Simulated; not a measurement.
# Ta2CN: from a guess to a relaxed structure, part 2 of 4

Where does this trial cell of Ta2CN go when cell and atoms are let free, and does the end survive a random kick?

DFT PBE, scalar-relativistic, plane waves, PAW.

### 4 Coarse relaxation

File input.yaml:

```yaml
crystal:
  lattice:
    - [-3.25119783, 3.25119783, 2.76491731]
    - [3.25119783, -3.25119783, 2.76491731]
    - [3.25119783, 3.25119783, -2.76491731]
  atoms:
    - { symbol: Ta, position: [0.17544001, 0.32455999, 0.5] }
    - { symbol: Ta, position: [0.32455999, 0.82455999, 0.14911999] }
    - { symbol: Ta, position: [0.82455999, 0.67544001, 0.5] }
    - { symbol: Ta, position: [0.67544001, 0.17544001, 0.85088001] }
    - { symbol: C, position: [0.75, 0.25, 0.5] }
    - { symbol: C, position: [0.25, 0.75, 0.5] }
    - { symbol: "N", position: [0.25, 0.25, 0.0] }
    - { symbol: "N", position: [0.75, 0.75, 0.0] }
basis:
  ecutwfc: 420
kpoints:
  mp_grid: { grid: [4, 4, 4] }
hamiltonian:
  xc: pbe
scf:
  occupations: { method: gaussian, width: 0.1 }
  lower_state_search: "off"
output:
  forces: true
  stress: true
  eigenvalues: true
relax:
  adjacent_minimum: "off"
  f_tol: 0.04
  max_steps: 70
  cell: { stress_tol: 0.4 }
```

Launch:

```bash
$ dft run input.yaml --threads 1 --pin off --max-ram 2560MiB --backend cpu --events-out ev --progress --plain --runs-dir out
```

The log of the run:

```text
Warning: RAYON_NUM_THREADS=1 ignored (pool sized by the plan → 1); use --threads N
Engine: dft, x86_64-unknown-linux-gnu
Pseudopotentials: kind: paw
Pseudopotential: Ta, paw, valence charge 13, recommended cutoff 420 eV (normal), Ta.paw
Pseudopotential: C, paw, valence charge 4, recommended cutoff 420 eV (normal), C.paw
Pseudopotential: N, paw, valence charge 5, recommended cutoff 420 eV (normal), N.paw
Functional definition: PBE
  parameter kappa = 0.804
  parameter beta = 0.06672455060314922
  exchange = pbe_x(kappa = kappa, mu = beta*pi^2/3)
  correlation = pbe_c(beta = beta)
Crystal: 8 atoms, lattice volume = 116.904 Å³
Basis set: ecut = 420 eV, 2257 PW (Γ), exchange–correlation on 72×72×72 points (8 copies of the dense FFT grid, shifted against one another)
Bands: 43, of which v1, the nominal top of the filled ones, is band 35 counted from 1 (34 counted from 0)
Symmetry: 16 space group operations
Space group: I4/mcm (ITA 140), of the structure as read, at distance tolerance 4.9e-5 Å
k-points: 13 of 64
Non-local potential: Ta, projectors of the file, l = 0: 3, l = 1: 2, l = 2: 2, l = 3: 1
Non-local potential: C, projectors of the file, l = 0: 2, l = 1: 2, l = 2: 1
Non-local potential: N, projectors of the file, l = 0: 2, l = 1: 2, l = 2: 1
PAW form: soft (Blöchl's): semilocal exchange-correlation on the pseudo side does not see the compensation charge
PAW one-centre angular grid: Ta, 590 points (default); XC on 64 Gauss nodes
PAW one-centre angular grid: C, 110 points (default); XC on 64 Gauss nodes
PAW one-centre angular grid: N, 110 points (default); XC on 64 Gauss nodes
Initial density: superposition of atomic densities (neutral atoms: chi_scale 0, normalization atom), corrected by the library's trained network
Initial wavefunctions: pseudopotential atomic-orbital guess
Functional: x = pbe(κ = 0.804, μ = 0.2195149727645171), c = pbe(β = 0.06672455060314922)
SCF iter   1: F=—  HF=-40992.621202 eV  |F-HF|=—  |Δ(HF+E_count)|=         —  Δρ=1.91e-2  dr2=6.37e-1  ethr=1.77e-3  ⟨swp⟩=6.0  Hψ=2204  notcnv=0
preconditioner: auto → Kerker (q_TF=auto, 2.505 Å⁻¹)  [metal: Δε(μ)=0.060 eV  Ē_g=6.394 eV  σ=0.100 eV  W_gap=0.33  n_scr=34 (ndim 8)  ℏωp=21.2 eV  f_vac=0.000  D(μ)=5.13/eV (n_scr^D=46)]
SCF iter   2: F=—  HF=-40992.560451 eV  |F-HF|=—  |Δ(HF+E_count)|=   6.08e-2  Δρ=5.96e-3  dr2=6.73e-2  ethr=9.10e-4  ⟨swp⟩=1.1  Hψ=670  notcnv=0  defer=4
SCF iter   3: F=—  HF=-40992.553907 eV  |F-HF|=—  |Δ(HF+E_count)|=   6.54e-3  Δρ=1.85e-3  dr2=2.76e-3  ethr=9.62e-5  ⟨swp⟩=2.0  Hψ=610  notcnv=0  defer=4
SCF iter   4: F=—  HF=-40992.554024 eV  |F-HF|=—  |Δ(HF+E_count)|=   1.17e-4  Δρ=6.11e-4  dr2=5.19e-4  ethr=3.94e-6  ⟨swp⟩=2.1  Hψ=763  notcnv=0  defer=4
SCF iter   5: F=—  HF=-40992.553945 eV  |F-HF|=—  |Δ(HF+E_count)|=   7.85e-5  Δρ=2.37e-4  dr2=6.65e-5  ethr=7.41e-7  ⟨swp⟩=2.0  Hψ=720  notcnv=0  defer=4
SCF iter   6: F=—  HF=-40992.553921 eV  |F-HF|=—  |Δ(HF+E_count)|=   2.46e-5  Δρ=9.12e-5  dr2=1.26e-5  ethr=9.50e-8  ⟨swp⟩=2.0  Hψ=758  notcnv=0  defer=6
SCF iter   7: F=—  HF=-40992.553919 eV  |F-HF|=—  |Δ(HF+E_count)|=   2.26e-6  Δρ=2.73e-5  dr2=1.18e-6  ethr=1.80e-8  ⟨swp⟩=2.0  Hψ=721  notcnv=0  defer=6
SCF iter   8: F=-40992.553918 eV  HF=-40992.553918 eV  |F-HF|=3.22e-8  |Δ(HF+E_count)|=   2.11e-7  Δρ=4.83e-6  dr2=3.88e-8  ethr=1.43e-10  ⟨swp⟩=8.6  Hψ=2363  notcnv=0
SCF 1 converged in 8 iterations: F = -40992.553918 eV  dr2 = 3.88e-8
relax step   1: F+E_penalty+E_count = -40992.55391826 eV  Δ(F+E_penalty+E_count) = +0.000e0 eV  max|allowed force component| = 5.627e-1 eV/Å  Δτ_max = 0.0000 Å  P = -27.637 GPa  Ω = 116.904 Å³  (8 SCF iters, dr2 threshold 1.00e-7 eV, accepted)
Crystal: 8 atoms, lattice volume = 104.928 Å³
Basis set: ecut = 420 eV, 2049 PW (Γ), exchange–correlation on 72×72×72 points (8 copies of the dense FFT grid, shifted against one another)
Initial density: handed on by an earlier stage of this run
Initial wavefunctions: those handed on with the density
iter 1 solved again at ethr=7.48e-4 eV; its pass at ethr=3.10e-3 eV (dr2=5.23e-1 eV) is discarded
SCF iter   1: F=—  HF=-40994.859684 eV  |F-HF|=—  |Δ(HF+E_count)|=         —  Δρ=1.69e-2  dr2=5.23e-1  ethr=7.48e-4  ⟨swp⟩=1.1  Hψ=3087  notcnv=0
preconditioner: auto → Resta (q_TF=auto, 2.550 Å⁻¹)  ε∞=11.0  [insulator: Δε(μ)=0.159 eV  Ē_g=7.062 eV  σ=0.100 eV  W_gap=0.55  n_scr=34 (ndim 8)  ℏωp=22.3 eV  f_vac=0.000  D(μ)=4.35/eV (n_scr^D=42)  ε∞_Penn≈11.0]
SCF iter   2: F=—  HF=-40994.763943 eV  |F-HF|=—  |Δ(HF+E_count)|=   9.57e-2  Δρ=6.69e-3  dr2=8.92e-2  ethr=7.47e-4  ⟨swp⟩=2.1  Hψ=864  notcnv=0
SCF iter   3: F=—  HF=-40994.744365 eV  |F-HF|=—  |Δ(HF+E_count)|=   1.96e-2  Δρ=1.66e-3  dr2=3.74e-3  ethr=1.27e-4  ⟨swp⟩=2.0  Hψ=776  notcnv=0
SCF iter   4: F=—  HF=-40994.743460 eV  |F-HF|=—  |Δ(HF+E_count)|=   9.05e-4  Δρ=2.11e-4  dr2=4.39e-5  ethr=5.34e-6  ⟨swp⟩=2.1  Hψ=850  notcnv=0  defer=1
SCF iter   5: F=—  HF=-40994.743453 eV  |F-HF|=—  |Δ(HF+E_count)|=   7.22e-6  Δρ=3.94e-5  dr2=1.61e-6  ethr=6.27e-8  ⟨swp⟩=2.1  Hψ=918  notcnv=0  defer=1
SCF iter   6: F=-40994.743453 eV  HF=-40994.743453 eV  |F-HF|=4.97e-8  |Δ(HF+E_count)|=   5.34e-8  Δρ=1.10e-5  dr2=1.08e-7  ethr=1.14e-9  ⟨swp⟩=8.8  Hψ=2307  notcnv=0
SCF 2 converged in 6 iterations: F = -40994.743453 eV  dr2 = 1.08e-7
relax step   2: F+E_penalty+E_count = -40994.74345260 eV  Δ(F+E_penalty+E_count) = -2.190e0 eV  max|allowed force component| = 3.570e-1 eV/Å  Δτ_max = 0.0137 Å  P = -16.095 GPa  Ω = 104.928 Å³  energy of the carried Pulay correction = +2.190e-2 eV  (6 SCF iters, dr2 threshold 8.00e-7 eV, accepted)
Crystal: 8 atoms, lattice volume = 95.749 Å³
Basis set: ecut = 420 eV, 1889 PW (Γ), exchange–correlation on 72×72×72 points (8 copies of the dense FFT grid, shifted against one another)
iter 1 solved again at ethr=3.25e-4 eV; its pass at ethr=3.10e-3 eV (dr2=2.27e-1 eV) is discarded
SCF iter   1: F=—  HF=-40996.248416 eV  |F-HF|=—  |Δ(HF+E_count)|=         —  Δρ=1.35e-2  dr2=2.26e-1  ethr=3.25e-4  ⟨swp⟩=1.2  Hψ=3263  notcnv=0
preconditioner: auto → Resta (q_TF=auto, 2.590 Å⁻¹)  ε∞=10.7  [insulator: Δε(μ)=0.139 eV  Ē_g=7.496 eV  σ=0.100 eV  W_gap=0.52  n_scr=18 (ndim 8)  ℏωp=23.4 eV  f_vac=0.000  D(μ)=2.86/eV (n_scr^D=18)  ε∞_Penn≈10.7]
SCF iter   2: F=—  HF=-40996.213350 eV  |F-HF|=—  |Δ(HF+E_count)|=   3.51e-2  Δρ=7.12e-3  dr2=5.70e-2  ethr=3.23e-4  ⟨swp⟩=2.0  Hψ=627  notcnv=0
SCF iter   3: F=—  HF=-40996.200544 eV  |F-HF|=—  |Δ(HF+E_count)|=   1.28e-2  Δρ=1.34e-3  dr2=2.63e-3  ethr=8.14e-5  ⟨swp⟩=2.0  Hψ=718  notcnv=0
SCF iter   4: F=—  HF=-40996.200081 eV  |F-HF|=—  |Δ(HF+E_count)|=   4.63e-4  Δρ=2.89e-4  dr2=5.74e-5  ethr=3.75e-6  ⟨swp⟩=2.0  Hψ=780  notcnv=0
SCF iter   5: F=—  HF=-40996.200093 eV  |F-HF|=—  |Δ(HF+E_count)|=   1.18e-5  Δρ=4.66e-5  dr2=2.19e-6  ethr=8.19e-8  ⟨swp⟩=2.0  Hψ=818  notcnv=0
SCF iter   6: F=-40996.200093 eV  HF=-40996.200093 eV  |F-HF|=5.89e-8  |Δ(HF+E_count)|=   8.68e-9  Δρ=1.37e-5  dr2=1.44e-7  ethr=1.14e-9  ⟨swp⟩=8.0  Hψ=2401  notcnv=0
SCF 3 converged in 6 iterations: F = -40996.200093 eV  dr2 = 1.44e-7
relax step   3: F+E_penalty+E_count = -40996.20009266 eV  Δ(F+E_penalty+E_count) = -1.457e0 eV  max|allowed force component| = 8.265e-1 eV/Å  Δτ_max = 0.0500 Å  P = -5.028 GPa  Ω = 95.749 Å³  energy of the carried Pulay correction = +4.036e-2 eV  (6 SCF iters, dr2 threshold 8.00e-7 eV, accepted)
[... 12 lines left out ...]
relax step   4: F+E_penalty+E_count = -40996.76606306 eV  Δ(F+E_penalty+E_count) = -5.660e-1 eV  max|allowed force component| = 1.152e0 eV/Å  Δτ_max = 0.1145 Å  P = +11.982 GPa  Ω = 86.622 Å³  energy of the carried Pulay correction = +6.037e-2 eV  (6 SCF iters, dr2 threshold 8.00e-7 eV, accepted)
[... 14 lines left out ...]
relax step   5: F+E_penalty+E_count = -40997.50207802 eV  Δ(F+E_penalty+E_count) = -7.360e-1 eV  max|allowed force component| = 1.791e0 eV/Å  Δτ_max = 0.1464 Å  P = +14.161 GPa  Ω = 83.878 Å³  energy of the carried Pulay correction = +6.674e-2 eV  (7 SCF iters, dr2 threshold 8.00e-7 eV, accepted)
[... 11 lines left out ...]
relax step   6: F+E_penalty+E_count = -40998.83188863 eV  Δ(F+E_penalty+E_count) = -1.330e0 eV  max|allowed force component| = 9.094e-1 eV/Å  Δτ_max = 0.1949 Å  P = +2.600 GPa  Ω = 84.833 Å³  energy of the carried Pulay correction = +6.451e-2 eV  (6 SCF iters, dr2 threshold 8.00e-7 eV, accepted)
[... 11 lines left out ...]
relax step   7: F+E_penalty+E_count = -40999.18631064 eV  Δ(F+E_penalty+E_count) = -3.544e-1 eV  max|allowed force component| = 2.860e-3 eV/Å  Δτ_max = 0.1656 Å  P = -0.110 GPa  Ω = 85.007 Å³  energy of the carried Pulay correction = +6.410e-2 eV  (6 SCF iters, dr2 threshold 8.00e-7 eV, accepted)
[... 8 lines left out ...]
relax step   8: F+E_penalty+E_count = -40999.18924143 eV  Δ(F+E_penalty+E_count) = -2.931e-3 eV  max|allowed force component| = 2.377e-4 eV/Å  Δτ_max = 0.0005 Å  P = +0.001 GPa  Ω = 84.975 Å³  energy of the carried Pulay correction = +6.418e-2 eV  (4 SCF iters, dr2 threshold 8.00e-7 eV, accepted)
[... 8 lines left out ...]
relax step   9: F+E_penalty+E_count = -40999.18978894 eV  Δ(F+E_penalty+E_count) = -5.475e-4 eV  max|allowed force component| = 2.102e-4 eV/Å  Δτ_max = 0.0000 Å  P = -0.003 GPa  Ω = 84.976 Å³  energy of the carried Pulay correction = +6.417e-2 eV  (4 SCF iters, dr2 threshold 8.00e-7 eV, accepted)
Initial wavefunctions: pseudopotential atomic-orbital guess (no wavefunctions were taken with the density)
iter 1 solved again at ethr=8.58e-8 eV; its pass at ethr=3.10e-3 eV (dr2=6.01e-5 eV) is discarded
SCF iter   1: F=—  HF=-40999.175706 eV  |F-HF|=—  |Δ(HF+E_count)|=         —  Δρ=4.76e-4  dr2=2.59e-5  ethr=8.58e-8  ⟨swp⟩=3.2  Hψ=3597  notcnv=0
preconditioner: auto → Resta (q_TF=auto, 2.642 Å⁻¹)  ε∞=10.0  [insulator: Δε(μ)=0.478 eV  Ē_g=8.278 eV  σ=0.100 eV  W_gap=0.78  n_scr=18 (ndim 8)  ℏωp=24.8 eV  f_vac=0.000  D(μ)=0.67/eV (n_scr^D=0)  ε∞_Penn≈10.0]
SCF iter   2: F=—  HF=-40999.175760 eV  |F-HF|=—  |Δ(HF+E_count)|=   5.48e-5  Δρ=2.46e-4  dr2=6.39e-6  ethr=3.70e-8  ⟨swp⟩=2.0  Hψ=793  notcnv=0
SCF iter   3: F=—  HF=-40999.175780 eV  |F-HF|=—  |Δ(HF+E_count)|=   1.95e-5  Δρ=6.52e-5  dr2=6.58e-7  ethr=9.12e-9  ⟨swp⟩=2.0  Hψ=784  notcnv=0
SCF iter   4: F=—  HF=-40999.175781 eV  |F-HF|=—  |Δ(HF+E_count)|=   1.23e-6  Δρ=5.56e-6  dr2=8.55e-9  ethr=9.41e-10  ⟨swp⟩=2.0  Hψ=794  notcnv=0
SCF iter   5: F=-40999.175781 eV  HF=-40999.175781 eV  |F-HF|=1.67e-10  |Δ(HF+E_count)|=   4.90e-9  Δρ=1.69e-6  dr2=1.23e-9  ethr=7.31e-12  ⟨swp⟩=4.8  Hψ=1848  notcnv=0
SCF 10 converged in 5 iterations: F = -40999.175781 eV  dr2 = 1.23e-9
relax step  10: F+E_penalty+E_count = -40999.17578114 eV  Δ(F+E_penalty+E_count) = +1.401e-2 eV  max|allowed force component| = 2.105e-4 eV/Å  Δτ_max = 0.0000 Å  P = -0.339 GPa  Ω = 84.976 Å³  stress off target by 3.69e-1 GPa  SCF on the basis re-selected at this cell (its energy is not comparable with the rows above)  (5 SCF iters)
basis re-selected at this cell: Δ(F+E_penalty+E_count) = +1.401e-2 eV, ΔP = -0.336 GPa vs the last step (what re-selecting the basis moved, of the pressure what is left beyond the Pulay correction that the steps carried, after the strain that the cell walked since its last selection, with what the two solves' SCF thresholds leave and, on support functions, any second-order correction that the steps lacked; it is no measure of the basis error at this ecutwfc). This SCF's stress stands 3.69e-1 GPa from its target on what of the cell is left free (relax.cell.stress_tol is 4.00e-1 GPa) and its largest allowed force component is 2.11e-4 eV/Å (relax.f_tol is 4.00e-2 eV/Å): within both
SCF converged after 5 iterations
Free energy (F): -40999.175781 eV
Harris-Foulkes:  -40999.175781 eV  (|F-HF|=1.67e-10)
Internal energy: -40999.172423 eV  (E = F + TS)
E sigma→0 (E₀):  -40999.174102 eV
Entropy (-TS):   -0.003358 eV (-0.420 meV/atom)
Fermi energy:    20.539222 eV
--- Per-component energies (eV) ---
  E_band       = -177.572634
  E_kinetic    = 1909.289481
  E_local      = -2138.238967  (includes V_loc(G=0)·N_el)
  E_nonlocal   = 204.101149
  E_hartree    = 722.978112
  E_xc         = -1094.875496
  E_vxc        = -1094.821117  (∫ρ·V_xc dr)
  E_paw        = -34039.383615  (= ΣΔE_a)
  E_vpaw       = -503.859702  (= ΣTr[D̂ρ^β])
  E_aug_tail   = 0.000903  (compensation charges beyond the density's cutoff)
  E_ewald      = -6563.043990
  E_smearing   = -0.003358  (= −TS)
  E_closure    = 0.000000  (closes the sum)
  Σ components = -40999.175781   (vs F -40999.175781, Δ=0.00e0)
--- Forces (eV/Å), atoms counted from 1 ---
  atom   1  Ta    -0.00021055     0.00021055    -0.00000000
  atom   2  Ta    -0.00021055    -0.00021055     0.00000000
  atom   3  Ta     0.00021055    -0.00021055    -0.00000000
  atom   4  Ta     0.00021055     0.00021055     0.00000000
  atom   5  C     -0.00000000     0.00000000     0.00000000
  atom   6  C     -0.00000000     0.00000000     0.00000000
  atom   7  N     -0.00000000     0.00000000     0.00000000
  atom   8  N     -0.00000000     0.00000000     0.00000000
  max |Σ_I F_I| component: 2.71e-20 eV/Å
--- Stress (GPa, compression-positive) ---
       -0.369166       0.000000      -0.000000
        0.000000      -0.369166      -0.000000
        0.000000       0.000000      -0.279318
  P = ⅓ Tr σ = -0.3392 GPa (-3.392 kbar)
--- Band table (eV; the first three rows and the last of 13) ---
  k-point 0: bands = ["-47.9620", "-47.8091", "-47.8064", "-47.8064", "-15.0859", "-15.0040", "-15.0040", "-14.9935", "-14.9935", "-14.8950", "-14.0195", "-14.0195", "-14.0004", "-13.9126", "-13.7898", "-13.7161", "3.6662", "5.0767", "7.8914", "9.0250", "15.2002", "15.8131", "15.8131", "15.8555", "15.8555", "16.4803", "16.4889", "16.8448", "17.4963", "17.5065", "17.5065", "18.7186", "19.9447", "19.9447", "20.7408", "20.7408", "21.6874", "21.7402", "21.8007", "21.8277", "21.8289", "21.8289", "21.8804"]
  k-point 1: bands = ["-47.9394", "-47.8313", "-47.8068", "-47.8068", "-14.9995", "-14.9972", "-14.9153", "-14.9009", "-14.8746", "-14.7239", "-14.1944", "-14.1661", "-14.0849", "-13.9682", "-13.8897", "-13.8193", "4.1382", "5.3262", "8.1938", "9.3874", "14.0984", "14.3916", "14.9273", "15.3226", "15.5535", "15.7238", "16.3437", "16.6978", "18.0674", "18.1760", "18.5592", "18.8233", "18.9284", "19.0542", "19.2536", "20.1163", "20.5943", "22.2099", "22.2477", "22.5403", "22.6285", "22.9963", "23.0316"]
  k-point 2: bands = ["-47.8852", "-47.8852", "-47.8072", "-47.8072", "-15.0055", "-15.0010", "-14.6836", "-14.6245", "-14.5214", "-14.4826", "-14.4805", "-14.4333", "-14.3280", "-14.2879", "-13.8925", "-13.8922", "4.7040", "5.6043", "8.3915", "9.8320", "13.3960", "14.0624", "14.2949", "14.5348", "14.7499", "15.0677", "15.6748", "16.8604", "17.5405", "17.5925", "18.6600", "18.7384", "19.0338", "19.4731", "20.6976", "20.7021", "21.5017", "21.6212", "22.0984", "22.6152", "23.1980", "23.2352", "23.2623"]
  k-point 12: bands = ["-47.8844", "-47.8844", "-47.8817", "-47.7334", "-15.2951", "-15.1911", "-15.0894", "-14.8336", "-14.8336", "-14.8263", "-14.0134", "-13.9031", "-13.9031", "-13.8883", "-13.8883", "-13.8190", "5.5433", "6.1196", "10.0148", "11.5151", "11.5271", "11.6567", "11.6567", "12.6848", "12.6848", "12.8900", "16.6347", "17.3297", "17.3297", "17.3858", "17.3858", "17.6589", "17.6589", "17.6665", "18.1339", "25.2702", "25.2702", "25.3120", "25.4693", "25.4775", "25.5692", "26.1716", "26.4521"]
--- Relaxed structure (9 steps of the walk, 9 accepted, 1 SCFs on fresh bases) ---
  F+E_penalty+E_count = -40999.17578114 eV   max|allowed force component| = 2.105e-4 eV/Å   (the final SCF, on the basis selected at the relaxed cell)
  cell:  # Å, volume = 84.9756 Å³
    - [-2.7724479725889974, 2.7724479725889974, 2.7638068794956077]
    - [2.7724479725889974, -2.7724479725889974, 2.7638068794956077]
    - [2.7724479725889974, 2.7724479725889974, -2.7638068794956077]
  atoms:
    - { symbol: Ta, position: [0.24999566508896606, 0.25000433491103397, 0.5] }
    - { symbol: Ta, position: [0.25000433491103397, 0.7500043349110339, 8.669822067874922e-6] }
    - { symbol: Ta, position: [0.7500043349110341, 0.7499956650889662, 0.5000000000000001] }
    - { symbol: Ta, position: [0.7499956650889662, 0.24999566508896612, 0.9999913301779323] }
    - { symbol: C, position: [0.75, 0.25000000000000006, 0.5] }
    - { symbol: C, position: [0.25000000000000006, 0.75, 0.5] }
    - { symbol: N, position: [0.25, 0.25, -1.2338677152095564e-18] }
    - { symbol: N, position: [0.75, 0.75, -1.2338677152095566e-18] }
```

It took 92 s on 1 thread of AMD EPYC (Zen 3), shared host; peak memory 0.42 GiB.

Relaxation path:

```csv
step,E - E(step 1) (eV/cell),largest force component (eV/Å),pressure (GPa),volume (Å³)
1,0.0000,0.5627,-27.64,116.90
2,-2.1895,0.3570,-16.10,104.93
3,-3.6462,0.8265,-5.03,95.75
4,-4.2121,1.1519,11.98,86.62
5,-4.9482,1.7907,14.16,83.88
6,-6.2780,0.9094,2.60,84.83
7,-6.6324,0.0029,-0.11,85.01
8,-6.6353,0.0002,0.00,84.97
9,-6.6359,0.0002,0.00,84.98
10,-6.6219,0.0002,-0.34,84.98
```

Step 1 is the start. Step 10 repeats the geometry before it on a plane-wave basis chosen anew for that cell, so its energy need not be comparable with the rows above.

Lengths and angles in the start's conventional setting:

|  | before | after | change |
| --- | --- | --- | --- |
| a (Å) | 6.502 | 5.545 | -14.7 % |
| b (Å) | 6.502 | 5.545 | -14.7 % |
| c (Å) | 5.530 | 5.528 | 0.0 % |
| volume (Å³/atom) | 14.61 | 10.62 | -27.3 % |
| shortest distance (Å) | 2.125 | 2.398 | +12.9 % |
| space group (0.01 Å) | I4/mcm | P4/mmm | changed |

### 5 Spin check on a coarse mesh

File input.yaml:

```yaml
crystal:
  lattice:
    - [3.9208335238, 0.0, 0.0]
    - [0.0, 3.9208335238, 0.0]
    - [0.0, 0.0, 2.7638068795]
  atoms:
    - { symbol: Ta, position: [0.0, 0.5, 0.0], spin: 1.0 }
    - { symbol: Ta, position: [0.5, 0.0, 0.0], spin: 1.0 }
    - { symbol: C, position: [0.5, 0.5, 0.5] }
    - { symbol: "N", position: [0.0, 0.0, 0.5] }
basis:
  ecutwfc: 420
kpoints:
  mp_grid: { grid: [4, 4, 6] }
hamiltonian:
  xc: pbe
scf:
  occupations: { method: gaussian, width: 0.1 }
  lower_state_search: "off"
output:
  forces: true
  stress: true
  eigenvalues: true
  populations: true
magnetization:
  spin_polarized: true
```

Launch:

```bash
$ dft run input.yaml --threads 1 --pin off --max-ram 2560MiB --backend cpu --events-out ev --progress --plain --runs-dir out
```

The log of the run (excerpt; [...] marks lines left out):

```text
[...]
SCF converged after 15 iterations
Magnetization: -0.0000 μB (17.5000 up, 17.5000 down)
Absolute magnetization: 0.0000 μB (∫|ρ↑−ρ↓|, with the PAW one-centre terms)
Spin contamination: 0.0000 ħ² per cell (⟨S²⟩ above its minimum at these occupations)
[...]
        0.000000       2.450792      -0.000000
       -0.000000      -0.000000      -3.739212
  P = ⅓ Tr σ = 0.3875 GPa (3.875 kbar)
--- Band table (eV; the first three rows and the last of 48) ---
[... band rows left out ...]
[...]
--- Löwdin populations: 4 sites ---
  site symbol       q [e]    m [muB]
     0     Ta     12.2188    -0.0000
     1     Ta     12.2188    -0.0000
     2      C      4.7270    -0.0000
     3      N      5.7129     0.0000
  spilling = 0.003497 (of n_electrons = 35.000000)
```

Wall time 10 s (1 thread of AMD EPYC (Zen 3), shared host); peak memory 0.34 GiB.

Per atom:

```
atom  Löwdin electrons
 Ta1             12.22
 Ta2             12.22
  C3              4.73
  N4              5.71
```

The same cell is solved with trial moments on Ta. The largest site moment that stays is 0.00 μB and the cell's total 0.00 μB. The workflow keeps spin only above 0.25 μB on a site, so the next run goes without spin.

(Part 2 of 4 ends here.)
